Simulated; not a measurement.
# CaCd2As2: one candidate structure

Where does CaCd2As2 go from the start given, BaCu2O2 type (I4_1/amd, No. 141)?

Program: an electronic-structure code. Level of theory: DFT PBEsol, scalar-relativistic, plane waves, PAW. These are calculated values, not measurements.

## 1. Starting point

It takes space group I4_1/amd (No. 141, tetragonal). The conventional cell has a = 6.577 Å, b = 6.577 Å, c = 11.569 Å, α = 90.00°, β = 90.00°, γ = 90.00°. Ca (site symmetry -4m2) has 6 Cd at 3.01 to 3.29 Å as nearest neighbours. Around Cd (site symmetry 2mm) lie 2 As at 2.12 Å. As (site symmetry 2/m) is surrounded by 2 Cd at 2.12 Å.

As a file:

```
CELL_PARAMETERS angstrom
-3.28870 3.28870 5.78426
3.28870 -3.28870 5.78426
3.28870 3.28870 -5.78426
ATOMIC_POSITIONS crystal
Ca 0.75000 0.25000 0.50000
Ca 0.00000 0.00000 0.00000
Cd 0.26000 0.26000 0.00000
Cd 0.01000 0.51000 0.50000
Cd 0.49000 0.99000 0.50000
Cd 0.74000 0.74000 0.00000
As 0.37500 0.62500 0.75000
As 0.37500 0.12500 0.75000
As 0.87500 0.62500 0.25000
As 0.37500 0.62500 0.25000
```

## 2. A first look at the start

File input.yaml:

```yaml
crystal:
  lattice:
    - [-3.2887042455, 3.2887042455, 5.7842571699]
    - [3.2887042455, -3.2887042455, 5.7842571699]
    - [3.2887042455, 3.2887042455, -5.7842571699]
  atoms:
    - { symbol: Ca, position: [0.75, 0.25, 0.5] }
    - { symbol: Ca, position: [0.0, 0.0, 0.0] }
    - { symbol: Cd, position: [0.26, 0.26, 0.0] }
    - { symbol: Cd, position: [0.01, 0.51, 0.5] }
    - { symbol: Cd, position: [0.49, 0.99, 0.5] }
    - { symbol: Cd, position: [0.74, 0.74, 0.0] }
    - { symbol: As, position: [0.375, 0.625, 0.75] }
    - { symbol: As, position: [0.375, 0.125, 0.75] }
    - { symbol: As, position: [0.875, 0.625, 0.25] }
    - { symbol: As, position: [0.375, 0.625, 0.25] }
basis:
  ecutwfc: 420
kpoints:
  mp_grid: { grid: [4, 4, 4] }
hamiltonian:
  xc: pbesol
scf:
  occupations: { method: gaussian, width: 0.1 }
  lower_state_search: "off"
output:
  forces: true
  stress: true
  eigenvalues: true
```

Run with:

```sh
$ dft run input.yaml --threads 1 --pin off --max-ram 2560MiB --backend cpu --events-out ev --progress --plain --runs-dir out
```

Log, shortened:

```text
[...]
SCF converged after 8 iterations
Free energy (F): -55561.830220 eV
[...]
E sigma→0 (E₀):  -55561.817414 eV
Entropy (-TS):   -0.025613 eV (-2.561 meV/atom)
Fermi energy:    9.912847 eV
[...]
--- Forces (eV/Å), atoms counted from 1 ---
  atom   1  Ca     0.00000000    -0.00000000     0.00000000
  atom   2  Ca    -0.00000000     0.00000000     0.00000000
  atom   3  Cd     0.00000000    -0.00000000    -7.70706484
  atom   4  Cd    -0.00000000     0.00000000    -7.70706484
  atom   5  Cd    -0.00000000    -0.00000000     7.70706484
  atom   6  Cd     0.00000000    -0.00000000     7.70706484
  atom   7  As     0.00000000     0.00000000     0.00000000
  atom   8  As    -0.00000000     0.00000000     0.00000000
[...]
--- Stress (GPa, compression-positive) ---
       20.869470       0.000000      -0.000000
        0.000000      20.869470      -0.000000
        0.000000       0.000000      31.170418
  P = ⅓ Tr σ = 24.3031 GPa (243.031 kbar)
--- Band table (eV; the first three rows and the last of 13) ---
[...]
```

Run time: 24 s. Hardware: 1 thread of Intel Xeon at 2.70GHz, shared host; peak memory 0.67 GiB.

The probe gives pressure 24.3 GPa, largest force 7.71 eV/Å, gap on this mesh none (metal). Stress or forces are large, so a loose relaxation on a coarse mesh comes first.

## 3. Rough relaxation on the coarse mesh

Changes to input.yaml since step 2:

```diff
@@ -29 +29,6 @@
   eigenvalues: true
+relax:
+  adjacent_minimum: "off"
+  f_tol: 0.04
+  max_steps: 70
+  cell: { stress_tol: 0.4 }
```

Run with:

```sh
$ dft run input.yaml --threads 1 --pin off --max-ram 2560MiB --backend cpu --events-out ev --progress --plain --runs-dir out
```

Log:

```text
Warning: RAYON_NUM_THREADS=1 ignored (pool sized by the plan → 1); use --threads N
Engine: dft, x86_64-unknown-linux-gnu
Pseudopotentials: kind: paw
Pseudopotential: Ca, paw, valence charge 10, recommended cutoff 420 eV (normal), Ca.paw
Pseudopotential: Cd, paw, valence charge 20, recommended cutoff 420 eV (normal), Cd.paw
Pseudopotential: As, paw, valence charge 15, recommended cutoff 420 eV (normal), As.paw
Functional definition: PBEsol
  exchange = pbesol_x
  correlation = pbesol_c
Crystal: 10 atoms, lattice volume = 250.240 Å³
Basis set: ecut = 420 eV, 4891 PW (Γ), exchange–correlation on 100×100×100 points (8 copies of the dense FFT grid, shifted against one another)
Bands: 96, of which v1, the nominal top of the filled ones, is band 80 counted from 1 (79 counted from 0)
Symmetry: 16 space group operations
Space group: I41/amd (ITA 141), of the structure as read, at distance tolerance 6.3e-5 Å
k-points: 13 of 64
Non-local potential: Ca, projectors of the file, l = 0: 3, l = 1: 2, l = 2: 2
Non-local potential: Cd, projectors of the file, l = 0: 3, l = 1: 2, l = 2: 2, l = 3: 1
Non-local potential: As, projectors of the file, l = 0: 2, l = 1: 2, l = 2: 3, l = 3: 1
PAW form: soft (Blöchl's): semilocal exchange-correlation on the pseudo side does not see the compensation charge
PAW frozen core: Ca, regenerated for the run's functional, and the local potential with it (the file was generated under x = pbe(κ = 0.804, μ = 0.2195149727645171), c = pbe(β = 0.06672455060314922))
PAW frozen core: Cd, regenerated for the run's functional, and the local potential with it (the file was generated under x = pbe(κ = 0.804, μ = 0.2195149727645171), c = pbe(β = 0.06672455060314922))
PAW frozen core: As, regenerated for the run's functional, and the local potential with it (the file was generated under x = pbe(κ = 0.804, μ = 0.2195149727645171), c = pbe(β = 0.06672455060314922))
PAW one-centre angular grid: Ca, 110 points (default); XC on 64 Gauss nodes
PAW one-centre angular grid: Cd, 590 points (default); XC on 64 Gauss nodes
PAW one-centre angular grid: As, 590 points (default); XC on 64 Gauss nodes
Initial density: superposition of atomic densities (neutral atoms: chi_scale 0, normalization atom), corrected by the library's trained network
Initial wavefunctions: pseudopotential atomic-orbital guess
Functional: x = pbesol(κ = 0.804, μ = 0.12345679012345678), c = pbesol(β = 0.046)
SCF iter   1: F=—  HF=-55561.845501 eV  |F-HF|=—  |Δ(HF+E_count)|=         —  Δρ=5.06e-3  dr2=6.13e-2  ethr=1.77e-3  ⟨swp⟩=7.7  Hψ=5229  notcnv=0  defer=5
preconditioner: auto → Kerker (q_TF=auto, 2.532 Å⁻¹)  [metal: Δε(μ)=0.043 eV  Ē_g=10.071 eV  σ=0.100 eV  W_gap=0.23  n_scr=60 (ndim 8)  ℏωp=19.9 eV  f_vac=0.000  D(μ)=4.67/eV (n_scr^D=22)]
SCF iter   2: F=—  HF=-55561.832740 eV  |F-HF|=—  |Δ(HF+E_count)|=   1.28e-2  Δρ=2.08e-3  dr2=1.42e-2  ethr=3.83e-5  ⟨swp⟩=2.2  Hψ=1958  notcnv=0  defer=9
SCF iter   3: F=—  HF=-55561.830582 eV  |F-HF|=—  |Δ(HF+E_count)|=   2.16e-3  Δρ=6.79e-4  dr2=1.61e-3  ethr=8.90e-6  ⟨swp⟩=2.4  Hψ=1581  notcnv=0  defer=9
SCF iter   4: F=—  HF=-55561.830429 eV  |F-HF|=—  |Δ(HF+E_count)|=   1.52e-4  Δρ=2.11e-4  dr2=1.72e-4  ethr=1.01e-6  ⟨swp⟩=2.6  Hψ=1871  notcnv=0  defer=9
SCF iter   5: F=—  HF=-55561.830400 eV  |F-HF|=—  |Δ(HF+E_count)|=   2.95e-5  Δρ=9.80e-5  dr2=4.24e-5  ethr=1.07e-7  ⟨swp⟩=2.0  Hψ=1950  notcnv=0  defer=9
SCF iter   6: F=—  HF=-55561.830220 eV  |F-HF|=—  |Δ(HF+E_count)|=   1.80e-4  Δρ=3.86e-5  dr2=4.22e-6  ethr=2.65e-8  ⟨swp⟩=2.0  Hψ=1951  notcnv=0  defer=9
SCF iter   7: F=—  HF=-55561.830220 eV  |F-HF|=—  |Δ(HF+E_count)|=   3.55e-7  Δρ=9.58e-6  dr2=3.12e-7  ethr=2.64e-9  ⟨swp⟩=2.0  Hψ=1974  notcnv=0  defer=9
SCF iter   8: F=-55561.830220 eV  HF=-55561.830220 eV  |F-HF|=1.47e-8  |Δ(HF+E_count)|=   9.48e-9  Δρ=2.58e-6  dr2=3.10e-8  ethr=6.25e-11  ⟨swp⟩=9.4  Hψ=5647  notcnv=0
SCF 1 converged in 8 iterations: F = -55561.830220 eV  dr2 = 3.10e-8
relax step   1: F+E_penalty+E_count = -55561.83022012 eV  Δ(F+E_penalty+E_count) = +0.000e0 eV  max|allowed force component| = 7.707e0 eV/Å  Δτ_max = 0.0000 Å  P = +24.303 GPa  Ω = 250.240 Å³  (8 SCF iters, dr2 threshold 1.00e-7 eV, accepted)
[... from here on, the SCF cycles and remarks between the steps are left out ...]
relax step   2: F+E_penalty+E_count = -55568.32211466 eV  Δ(F+E_penalty+E_count) = -6.492e0 eV  max|allowed force component| = 2.941e0 eV/Å  Δτ_max = 0.1941 Å  P = +7.719 GPa  Ω = 274.199 Å³  energy of the carried Pulay correction = -4.666e-3 eV  (8 SCF iters, dr2 threshold 1.00e-6 eV, accepted)
relax step   3: F+E_penalty+E_count = -55570.56437703 eV  Δ(F+E_penalty+E_count) = -2.242e0 eV  max|allowed force component| = 1.323e0 eV/Å  Δτ_max = 0.1432 Å  P = +2.015 GPa  Ω = 278.092 Å³  energy of the carried Pulay correction = -5.384e-3 eV  (7 SCF iters, dr2 threshold 1.00e-6 eV, accepted)
relax step   4: F+E_penalty+E_count = -55572.04491950 eV  Δ(F+E_penalty+E_count) = -1.481e0 eV  max|allowed force component| = 4.140e-1 eV/Å  Δτ_max = 0.1270 Å  P = -1.137 GPa  Ω = 272.611 Å³  energy of the carried Pulay correction = -4.370e-3 eV  (7 SCF iters, dr2 threshold 1.00e-6 eV, accepted)
relax step   5: F+E_penalty+E_count = -55573.27935366 eV  Δ(F+E_penalty+E_count) = -1.234e0 eV  max|allowed force component| = 4.710e-1 eV/Å  Δτ_max = 0.0511 Å  P = -1.861 GPa  Ω = 258.160 Å³  energy of the carried Pulay correction = -1.591e-3 eV  (8 SCF iters, dr2 threshold 1.00e-6 eV, accepted)
relax step   6: F+E_penalty+E_count = -55574.14294415 eV  Δ(F+E_penalty+E_count) = -8.636e-1 eV  max|allowed force component| = 2.757e-1 eV/Å  Δτ_max = 0.0955 Å  P = -0.629 GPa  Ω = 237.805 Å³  energy of the carried Pulay correction = +2.602e-3 eV  (8 SCF iters, dr2 threshold 1.00e-6 eV, accepted)
relax step   7: F+E_penalty+E_count = -55574.27960075 eV  Δ(F+E_penalty+E_count) = -1.367e-1 eV  max|allowed force component| = 6.644e-2 eV/Å  Δτ_max = 0.0864 Å  P = -1.215 GPa  Ω = 231.480 Å³  energy of the carried Pulay correction = +3.977e-3 eV  (7 SCF iters, dr2 threshold 1.00e-6 eV, accepted)
relax step   8: F+E_penalty+E_count = -55574.33343154 eV  Δ(F+E_penalty+E_count) = -5.383e-2 eV  max|allowed force component| = 4.371e-2 eV/Å  Δτ_max = 0.0009 Å  P = +0.124 GPa  Ω = 228.611 Å³  energy of the carried Pulay correction = +4.613e-3 eV  (7 SCF iters, dr2 threshold 1.00e-6 eV, accepted)
relax step   9: F+E_penalty+E_count = -55574.33425570 eV  Δ(F+E_penalty+E_count) = -8.242e-4 eV  max|allowed force component| = 7.211e-4 eV/Å  Δτ_max = 0.0067 Å  P = +0.020 GPa  Ω = 229.062 Å³  energy of the carried Pulay correction = +4.513e-3 eV  (6 SCF iters, dr2 threshold 1.19e-7 eV, accepted)
relax step  10: F+E_penalty+E_count = -55574.51185390 eV  Δ(F+E_penalty+E_count) = -1.776e-1 eV  max|allowed force component| = 1.604e-2 eV/Å  Δτ_max = 0.0000 Å  P = +1.208 GPa  Ω = 229.062 Å³  stress off target by 3.42e0 GPa  SCF on the basis re-selected at this cell (its energy is not comparable with the rows above)  (6 SCF iters)
relax step  11: F+E_penalty+E_count = -55574.57046299 eV  Δ(F+E_penalty+E_count) = -5.861e-2 eV  max|allowed force component| = 1.960e-2 eV/Å  Δτ_max = 0.0143 Å  P = +0.457 GPa  Ω = 231.841 Å³  energy of the carried Pulay correction = -4.507e-4 eV  (6 SCF iters, dr2 threshold 1.00e-6 eV, accepted)
relax step  12: F+E_penalty+E_count = -55574.58098916 eV  Δ(F+E_penalty+E_count) = -1.053e-2 eV  max|allowed force component| = 4.203e-3 eV/Å  Δτ_max = 0.0046 Å  P = +0.069 GPa  Ω = 233.560 Å³  energy of the carried Pulay correction = -7.258e-4 eV  (6 SCF iters, dr2 threshold 1.00e-6 eV, accepted)
relax step  13: F+E_penalty+E_count = -55574.58168366 eV  Δ(F+E_penalty+E_count) = -6.945e-4 eV  max|allowed force component| = 4.165e-3 eV/Å  Δτ_max = 0.0000 Å  P = +0.068 GPa  Ω = 233.560 Å³  stress off target by 2.04e-1 GPa  SCF on the basis re-selected at this cell (its energy is not comparable with the rows above)  (5 SCF iters)
basis re-selected at this cell: Δ(F+E_penalty+E_count) = -6.945e-4 eV, ΔP = -0.001 GPa vs the last step (what re-selecting the basis moved, of the pressure what is left beyond the Pulay correction that the steps carried, after the strain that the cell walked since its last selection, with what the two solves' SCF thresholds leave and, on support functions, any second-order correction that the steps lacked; it is no measure of the basis error at this ecutwfc). This SCF's stress stands 2.04e-1 GPa from its target on what of the cell is left free (relax.cell.stress_tol is 4.00e-1 GPa) and its largest allowed force component is 4.17e-3 eV/Å (relax.f_tol is 4.00e-2 eV/Å): within both
SCF converged after 5 iterations
Free energy (F): -55574.581684 eV
Harris-Foulkes:  -55574.581684 eV  (|F-HF|=2.02e-9)
Internal energy: -55574.545062 eV  (E = F + TS)
E sigma→0 (E₀):  -55574.563373 eV
Entropy (-TS):   -0.036622 eV (-3.662 meV/atom)
Fermi energy:    10.856899 eV
--- Per-component energies (eV) ---
  E_band       = -2975.626651
  E_kinetic    = 2986.997636
  E_local      = -21251.128106  (includes V_loc(G=0)·N_el)
  E_nonlocal   = -2405.975301
  E_hartree    = 10293.844751
  E_xc         = -1288.772790
  E_vxc        = -1542.228367  (∫ρ·V_xc dr)
  E_paw        = -24892.212623  (= ΣΔE_a)
  E_vpaw       = -1350.979558  (= ΣTr[D̂ρ^β])
  E_aug_tail   = 0.000066  (compensation charges beyond the density's cutoff)
  E_ewald      = -19022.769837
  E_core_change = 5.471142  (= ΣΔE_core)
  E_smearing   = -0.036622  (= −TS)
  E_closure    = 0.000000  (closes the sum)
  Σ components = -55574.581684   (vs F -55574.581684, Δ=0.00e0)
--- Forces (eV/Å), atoms counted from 1 ---
  atom   1  Ca     0.00000000     0.00000000     0.00000000
  atom   2  Ca     0.00000000     0.00000000     0.00000000
  atom   3  Cd     0.00000000     0.00000000    -0.00416503
  atom   4  Cd     0.00000000     0.00000000    -0.00416503
  atom   5  Cd     0.00000000     0.00000000     0.00416503
  atom   6  Cd    -0.00000000     0.00000000     0.00416503
  atom   7  As     0.00000000    -0.00000000    -0.00000000
  atom   8  As     0.00000000    -0.00000000     0.00000000
  atom   9  As     0.00000000    -0.00000000    -0.00000000
  atom  10  As     0.00000000    -0.00000000     0.00000000
  max |Σ_I F_I| component: 6.51e-19 eV/Å
--- Stress (GPa, compression-positive) ---
        0.000020       0.000000       0.000000
        0.000000       0.000020      -0.000000
        0.000000       0.000000       0.204354
  P = ⅓ Tr σ = 0.0681 GPa (0.681 kbar)
--- Band table (eV; the first three rows and the last of 13) ---
  k-point 0: bands = ["-91.9490", "-91.9490", "-91.9489", "-91.9489", "-53.1061", "-53.1061", "-53.1042", "-53.1042", "-53.0357", "-53.0357", "-53.0347", "-53.0346", "-52.9505", "-52.9505", "-52.9503", "-52.9503", "-30.3836", "-30.3825", "-24.7984", "-24.7982", "-24.7715", "-24.7715", "-24.7647", "-24.7647", "-24.7534", "-24.7534", "-24.7504", "-24.7504", "-24.7363", "-24.7363", "-24.7356", "-24.7351", "-24.7327", "-24.7323", "-24.7308", "-24.7308", "-24.7292", "-24.7292", "-11.5549", "-11.5549", "-11.5528", "-11.5528", "-11.5314", "-11.5135", "-1.2358", "-0.6916", "1.5451", "1.5451", "1.7858", "1.7881", "1.8666", "1.8666", "1.8977", "1.9003", "1.9101", "2.0351", "2.0351", "2.0642", "2.0675", "2.0773", "2.0924", "2.1127", "2.1127", "2.1891", "2.2014", "2.3205", "2.7870", "2.7870", "5.2255", "5.7108", "6.5587", "7.0834", "7.2448", "7.4059", "7.4059", "9.3493", "10.3992", "10.9476", "10.9476", "11.2236", "11.3452", "11.3452", "11.6396", "11.6791", "11.7253", "12.5709", "13.5089", "13.6265", "13.6265", "13.8566", "13.8566", "14.2783", "14.2783", "14.6275", "15.0142", "15.3965"]
[... 3 lines left out ...]
--- Relaxed structure (11 steps of the walk, 11 accepted, 2 SCFs on fresh bases) ---
  F+E_penalty+E_count = -55574.58168366 eV   max|allowed force component| = 4.165e-3 eV/Å   (the final SCF, on the basis selected at the relaxed cell)
  cell:  # Å, volume = 233.5605 Å³
    - [-2.8081008487742536, 2.8081008487742536, 7.404810175068142]
    - [2.8081008487742536, -2.8081008487742536, 7.404810175068142]
    - [2.8081008487742536, 2.8081008487742536, -7.404810175068142]
  atoms:
    - { symbol: Ca, position: [0.75, 0.24999999999999997, 0.5] }
    - { symbol: Ca, position: [1.199617115922109e-19, 1.199617115922109e-19, -4.2860612591927325e-34] }
    - { symbol: Cd, position: [0.19859754008453587, 0.19859754008453587, -5.1020221079555595e-34] }
    - { symbol: Cd, position: [-0.05140245991546414, 0.44859754008453584, 0.5] }
    - { symbol: Cd, position: [0.5514024599154641, 1.051402459915464, 0.5] }
    - { symbol: Cd, position: [0.8014024599154642, 0.8014024599154642, 5.411184761981283e-34] }
    - { symbol: As, position: [0.375, 0.625, 0.75] }
    - { symbol: As, position: [0.37500000000000006, 0.12500000000000006, 0.75] }
    - { symbol: As, position: [0.8749999999999999, 0.6249999999999999, 0.25] }
    - { symbol: As, position: [0.37499999999999994, 0.625, 0.25] }
```

It took 5.9 min on 1 thread of Intel Xeon at 2.70GHz, shared host; peak memory 0.73 GiB.

Relaxation path:

| step | energy from step 1 (eV/cell) | largest force component (eV/Å) | pressure (GPa) | volume (Å³) |
| --- | --- | --- | --- | --- |
| 1 | 0.0000 | 7.7071 | 24.30 | 250.24 |
| 2 | -6.4919 | 2.9411 | 7.72 | 274.20 |
| 3 | -8.7342 | 1.3228 | 2.01 | 278.09 |
| 4 | -10.2147 | 0.4140 | -1.14 | 272.61 |
| 5 | -11.4491 | 0.4710 | -1.86 | 258.16 |
| 6 | -12.3127 | 0.2757 | -0.63 | 237.81 |
| 7 | -12.4494 | 0.0664 | -1.22 | 231.48 |
| 8 | -12.5032 | 0.0437 | 0.12 | 228.61 |
| 9 | -12.5040 | 0.0007 | 0.02 | 229.06 |
| 10 | -12.6816 | 0.0160 | 1.21 | 229.06 |
| 11 | -12.7402 | 0.0196 | 0.46 | 231.84 |
| 12 | -12.7508 | 0.0042 | 0.07 | 233.56 |
| 13 | -12.7515 | 0.0042 | 0.07 | 233.56 |

Step 1 is the start. Steps 10, 13 each repeat the geometry before them on a plane-wave basis chosen anew, so the energy can jump there without any move.

Lengths and angles in the start's conventional setting:

|  | before | after | change |
| --- | --- | --- | --- |
| a (Å) | 6.577 | 5.616 | -14.6 % |
| b (Å) | 6.577 | 5.616 | -14.6 % |
| c (Å) | 11.569 | 14.810 | +28.0 % |
| volume (Å³/atom) | 25.02 | 23.36 | -6.7 % |
| shortest distance (Å) | 2.115 | 2.808 | +32.8 % |
| space group (0.01 Å) | I4_1/amd | I4_1/amd | same |

The run keeps the 16 symmetry operations of the start, so it could not have lowered the symmetry.

(Continued in part 2 of 3.)
